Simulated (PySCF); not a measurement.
# Running PySCF on HgF3⁻

Aim: a converged result for HgF3⁻ from a short script.

The runs use PySCF 2.14.0; method and basis as typed in the script.

### 1 Where the work starts

HgF3⁻: 4 atoms, charge -1, spin multiplicity 1.

Bond lengths: Hg1–F2 2.141 Å, Hg1–F3 2.119 Å, Hg1–F4 2.119 Å. Angles: F2–Hg1–F3 117.0°, F2–Hg1–F4 117.0°, F3–Hg1–F4 126.0°.

### 2 The script as written

input.py reads:

```python
from pyscf import gto, scf

mol = gto.M(
    atom='Hg 0.0406 0 0; F 2.1818 0.0001 -0.0003; F -0.9219 1.8883 0.0001; F -0.9217 -1.8884 0.0001',
    basis='crenbl',
    ecp={'Hg': 'crenbl', 'F': 'crenbl'},
    charge=-1,
    spin=0,
    verbose=4,
)
mf = scf.RHF(mol)
mf = mf.sfx2c1e()
mf.kernel()
mf.nuc_grad_method().kernel()
mf.dip_moment()
print('orbital energies (hartree):', mf.mo_energy[..., max(0, mol.nelec[1]-3):mol.nelec[0]+3].round(4))
```

Started as:

```console
$ python input.py
```

The log of the run:

```text
PySCF version 2.14.0

[INPUT] verbose = 4
[INPUT] num. atoms = 4
[INPUT] num. electrons = 42
[INPUT] charge = -1
[INPUT] spin (= nelec alpha-beta = 2S) = 0
[INPUT] symmetry False subgroup None
[INPUT] Mole.unit = angstrom
[INPUT] Symbol           X                Y                Z      unit          X                Y                Z       unit  Magmom
[INPUT]  1 Hg     0.040600000000   0.000000000000   0.000000000000 AA    0.076722880657   0.000000000000   0.000000000000 Bohr   0.0
[INPUT]  2 F      2.181800000000   0.000100000000  -0.000300000000 AA    4.123004458576   0.000188972612  -0.000566917837 Bohr   0.0
[INPUT]  3 F     -0.921900000000   1.888300000000   0.000100000000 AA   -1.742138514237   3.568369841016   0.000188972612 Bohr   0.0
[INPUT]  4 F     -0.921700000000  -1.888400000000   0.000100000000 AA   -1.741760569012  -3.568558813629   0.000188972612 Bohr   0.0

nuclear repulsion = 125.649540535324
number of shells = 38
number of NR pGTOs = 88
number of NR cGTOs = 88
basis = crenbl
ecp = {'Hg': 'crenbl', 'F': 'crenbl'}

******** <class 'pyscf.x2c.sfx2c1e.sfX2C1eRHF'> ********
method = sfX2C1eRHF
initial guess = minao
damping factor = 0
level_shift factor = 0
DIIS = <class 'pyscf.scf.diis.CDIIS'>
diis_start_cycle = 1
diis_space = 8
diis_damp = 0
SCF conv_tol = 1e-09
SCF conv_tol_grad = None
SCF max_cycles = 50
direct_scf = True
direct_scf_tol = 1e-13

******** <class 'pyscf.x2c.sfx2c1e.SpinFreeX2CHelper'> ********
approx = 1e
xuncontract = 1
Set gradient conv threshold to 3.16228e-05
Initial guess from minao.
NotImplementedError
```

Wall time 1.1 s (1 thread, shared host).

### 3 Diagnosis

The run stopped before any cycle. The program raised NotImplementedError before the first cycle, after the edit to the spin-free X2C (on).

### 4 The mended script

input.py: that of step 2 with these lines changed.

```diff
@@ -11,3 +11,2 @@
 mf = scf.RHF(mol)
-mf = mf.sfx2c1e()
 mf.kernel()
```

Started as:

```console
$ python input.py
```

Its last lines:

```text
[... earlier lines left out ...]
3 F    -0.0012149223    -0.0037833331    -0.0000002895
----------------------------------------------

WARN: System has nonzero charge -1; the dipole moment is origin-dependent.
Location of origin: [0. 0. 0.]

Dipole moment(X, Y, Z, Debye): -1.02129, -0.00000,  0.00034
orbital energies (hartree): [-0.3403 -0.3016 -0.2928  0.2074  0.3619  0.413 ]
```

Wall time 6.1 s (1 thread, shared host).

### 5 Outcome

| quantity | value |
| --- | --- |
| first try | stops with NotImplementedError |
| edit | spin-free X2C: on → off |
| second try | E(SCF) = -224.422935 Eh, 10 cycles |

**Reading.** The second script converges. The dipole of an ion depends on the origin.
